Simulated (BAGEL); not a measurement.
# FCI/STO-3G (density fitting with cc-pvqz-jkfit) run of AlClF2 (SMILES [F][Al]([F])[Cl])

Aim: the energy change on altering one bond length of AlClF2 at FCI/STO-3G (density fitting with cc-pvqz-jkfit), from 2 runs. 

Program for the calculation: BAGEL 1.2.2.

11 further runs of the same task are left out: 1 that didn't finish, 10 set aside as unsound or not needed.

## Step 1: The molecule

The species is AlClF2 (4 atoms), meant as a singlet with charge 0. As SMILES, `[F][Al]([F])[Cl]`. Geometry: relaxed at PBE0-D4/def2-TZVP.

Bond lengths: F1–Al2 1.631 Å, Al2–F3 1.631 Å, Al2–Cl4 2.061 Å. Angles: F1–Al2–F3 119.0°, F1–Al2–Cl4 120.5°, F3–Al2–Cl4 120.5°.

## Step 2: The energy at FCI/STO-3G (density fitting with cc-pvqz-jkfit)

The input, job.json:

```json
{ "bagel" : [

{
  "title" : "molecule",
  "basis" : "sto-3g",
  "df_basis" : "cc-pvqz-jkfit",
  "angstrom" : true,
  "geometry" : [
    { "atom" : "F", "xyz" : [       0.997200,       0.721760,       1.149640 ] },
    { "atom" : "Al", "xyz" : [       0.069280,      -0.050750,       0.053570 ] },
    { "atom" : "F", "xyz" : [       0.273490,      -1.653820,      -0.164660 ] },
    { "atom" : "Cl", "xyz" : [      -1.339980,       0.982810,      -1.038560 ] }
  ]
},

{ "title" : "hf" },

{ "title" : "fci", "nstate" : 1, "ncore" : 12 }

]}
```

Launch:

```sh
$ BAGEL_NUM_THREADS=1 BAGEL job.json > job.out
```

What it wrote:

```text
* using 1 threads per process

  ===============================================================
  ===============================================================

  *** Geometry ***

  { "atom" : "F", "xyz" : [      1.884435,      1.363929,      2.172505 ] },
  { "atom" : "Al", "xyz" : [      0.130920,     -0.095904,      0.101233 ] },
  { "atom" : "F", "xyz" : [      0.516821,     -3.125267,     -0.311162 ] },
  { "atom" : "Cl", "xyz" : [     -2.532195,      1.857242,     -1.962594 ] },

  Number of auxiliary basis functions:      508

  Since a DF basis is specified, we compute 2- and 3-index integrals:
    o Being stored without compression. Storage requirement is 0.003 GB

  Number of basis functions:       28
  Number of electrons      :       48

    * METHOD: MOLECULE                             0.17

  *** RHF ***

  === Nuclear Repulsion ===
   198.3479351707

      * DIIS with orbital gradients will be used.

  === RHF iteration (sto-3g) ===
      0       -889.73155798          0.01933359           0.02
      1       -889.84507386          0.00395983           0.02
      2       -889.84882037          0.00059820           0.02
      3       -889.84899922          0.00013847           0.02
      4       -889.84901029          0.00002987           0.02
      5       -889.84901081          0.00000502           0.02
      6       -889.84901082          0.00000070           0.02
      7       -889.84901082          0.00000017           0.02
      8       -889.84901082          0.00000005           0.02
      9       -889.84901082          0.00000001           0.02
    * SCF iteration converged.

    * Permanent dipole moment:
           (   -0.518429,     0.380001,    -0.401345) a.u.

    * METHOD: HF                                   0.26

  ---------------------------
        FCI calculation
  ---------------------------

  Performs exactly the same way as Knowles & Handy 1984 CPL

  o alpha-beta strings
      length:          3640
  o size of the space
      determinant space:  3312400
      spin-adapted space: 866320

  o single displacement lists (alpha)
      length:        109200
  o single displacement lists (beta)
      length:        109200

     guess   0:   closed 111111111111....     open ................

  === FCI iteration ===

      0  0      -889.84901082     1.93e-04      9.59
      1  0      -889.91149732     9.86e-05      9.48
      2  0      -889.92390084     4.56e-05      9.48
      3  0      -889.92583680     2.41e-05      9.64
      4  0      -889.92636871     1.18e-05      9.80
      5  0      -889.92646724     5.39e-06      9.98
      6  0      -889.92648918     2.91e-06     10.17
      7  0      -889.92649459     1.31e-06      9.86
      8  0      -889.92649566     5.92e-07     10.11
      9  0      -889.92649588     2.97e-07      9.85
     10  0      -889.92649594     1.19e-07     10.00
     11  0      -889.92649595     5.97e-08      9.82
     12  0      -889.92649596     2.64e-08      9.96
     13  0      -889.92649596     1.14e-08      9.82
     14  0      -889.92649596     5.53e-09     10.00
     15  0      -889.92649596     2.49e-09      9.83
     16  0      -889.92649596     1.10e-09     10.05
     17  0      -889.92649596     4.83e-10      9.93
     18  0      -889.92649596     2.08e-10     10.10
     19  0 *    -889.92649596     8.76e-11      9.04

     * ci vector, state   0, <S^2> = -0.0000
       222222222222....    -0.9683971398
       222222a22222b...     0.0536372431
       222222b22222a...     0.0536372431

    * METHOD: FCI                                199.06

  ===============================================================
```

It took 3.3 min on 1 thread of Arm Neoverse V1, shared host; peak memory 7.9 GiB.

## Step 3: The distorted shape

The input, job.json:

```json
{ "bagel": [

{
  "title": "molecule",
  "basis": "sto-3g",
  "df_basis": "cc-pvqz-jkfit",
  "angstrom": true,
  "geometry": [
    { "atom": "F", "xyz": [    1.136386,    0.837635,    1.314049 ] },
    { "atom": "Al", "xyz": [    0.069280,   -0.050750,    0.053570 ] },
    { "atom": "F", "xyz": [    0.273490,   -1.653820,   -0.164660 ] },
    { "atom": "Cl", "xyz": [   -1.339980,    0.982810,   -1.038560 ] }
  ]
},
{ "title": "hf" },
{ "title": "fci", "nstate": 1, "ncore": 12 }

]}
```

Launch:

```sh
$ BAGEL_NUM_THREADS=1 BAGEL job.json > job.out
```

What it wrote:

```text
* using 1 threads per process

  ===============================================================
  ===============================================================

  *** Geometry ***

  { "atom" : "F", "xyz" : [      2.147458,      1.582901,      2.483193 ] },
  { "atom" : "Al", "xyz" : [      0.130920,     -0.095904,      0.101233 ] },
  { "atom" : "F", "xyz" : [      0.516821,     -3.125267,     -0.311162 ] },
  { "atom" : "Cl", "xyz" : [     -2.532195,      1.857242,     -1.962594 ] },

  Number of auxiliary basis functions:      508

  Since a DF basis is specified, we compute 2- and 3-index integrals:
    o Being stored without compression. Storage requirement is 0.003 GB

  Number of basis functions:       28
  Number of electrons      :       48

    * METHOD: MOLECULE                             0.18

  *** RHF ***

  === Nuclear Repulsion ===
   190.7968507360

      * DIIS with orbital gradients will be used.

  === RHF iteration (sto-3g) ===
      0       -889.65494982          0.02153828           0.02
      1       -889.79950679          0.00551565           0.02
      2       -889.80728366          0.00096900           0.02
      3       -889.80779181          0.00022509           0.02
      4       -889.80782087          0.00004842           0.02
      5       -889.80782234          0.00000815           0.02
      6       -889.80782238          0.00000179           0.02
      7       -889.80782238          0.00000069           0.02
      8       -889.80782238          0.00000021           0.02
      9       -889.80782238          0.00000005           0.02
     10       -889.80782238          0.00000002           0.02
     11       -889.80782238          0.00000001           0.02
    * SCF iteration converged.

    * Permanent dipole moment:
           (   -0.405934,     0.464250,    -0.270922) a.u.

    * METHOD: HF                                   0.31

  ---------------------------
        FCI calculation
  ---------------------------

  Performs exactly the same way as Knowles & Handy 1984 CPL

  o alpha-beta strings
      length:          3640
  o size of the space
      determinant space:  3312400
      spin-adapted space: 866320

  o single displacement lists (alpha)
      length:        109200
  o single displacement lists (beta)
      length:        109200

     guess   0:   closed 111111111111....     open ................

  === FCI iteration ===

      0  0      -889.80782238     1.92e-04      9.85
      1  0      -889.87872728     9.88e-05      9.87
      2  0      -889.89265646     4.63e-05      9.91
      3  0      -889.89497103     2.53e-05      9.94
      4  0      -889.89563790     1.26e-05     10.11
      5  0      -889.89577136     6.46e-06      9.83
      6  0      -889.89580943     3.67e-06      9.88
      7  0      -889.89581988     1.74e-06      9.99
      8  0      -889.89582210     8.70e-07      9.93
      9  0      -889.89582271     4.62e-07     10.30
     10  0      -889.89582287     2.41e-07     10.30
     11  0      -889.89582291     1.32e-07     10.16
     12  0      -889.89582293     6.12e-08     10.21
     13  0      -889.89582293     2.89e-08     10.12
     14  0      -889.89582293     1.41e-08     10.07
     15  0      -889.89582293     6.45e-09     10.15
     16  0      -889.89582293     3.14e-09     10.47
     17  0      -889.89582293     1.61e-09     10.40
     18  0      -889.89582293     7.71e-10     10.40
     19  0      -889.89582293     3.79e-10     10.42
    ** throwing out 1 trial vectors **
     20  0      -889.89582293     1.97e-10     10.31
    ** throwing out 1 trial vectors **
     21  0      -889.89582293     1.05e-10     10.46
    ** throwing out 1 trial vectors **
     22  0 *    -889.89582293     5.61e-11      9.81

     * ci vector, state   0, <S^2> = 0.0000
       222222222222....     0.9585392604
       22222222222.2...    -0.0753184701
       22222a222222.b..    -0.0512348991
       22222b222222.a..    -0.0512348991

    * METHOD: FCI                                235.54

  ===============================================================
```

Wall time 3.9 min (1 thread of Arm Neoverse V1, shared host); peak memory 7.9 GiB.

## Step 4: Summary of results

Level: FCI/STO-3G (density fitting with cc-pvqz-jkfit), 12 core orbitals frozen.

```
                                                          quantity          value
                                         first shape: total energy  -889.92650 Eh
                                     distorted shape: total energy  -889.89582 Eh
energy change with the F1–Al2 bond stretched from 1.631 to 1.875 Å       0.835 eV
```

What this shows: With the F1–Al2 bond stretched from 1.631 to 1.875 Å the energy rises by 0.83 eV (80.5 kJ/mol). The first shape isn't relaxed at this level, so the change isn't measured from a minimum. The minimal basis adds a large error of its own.
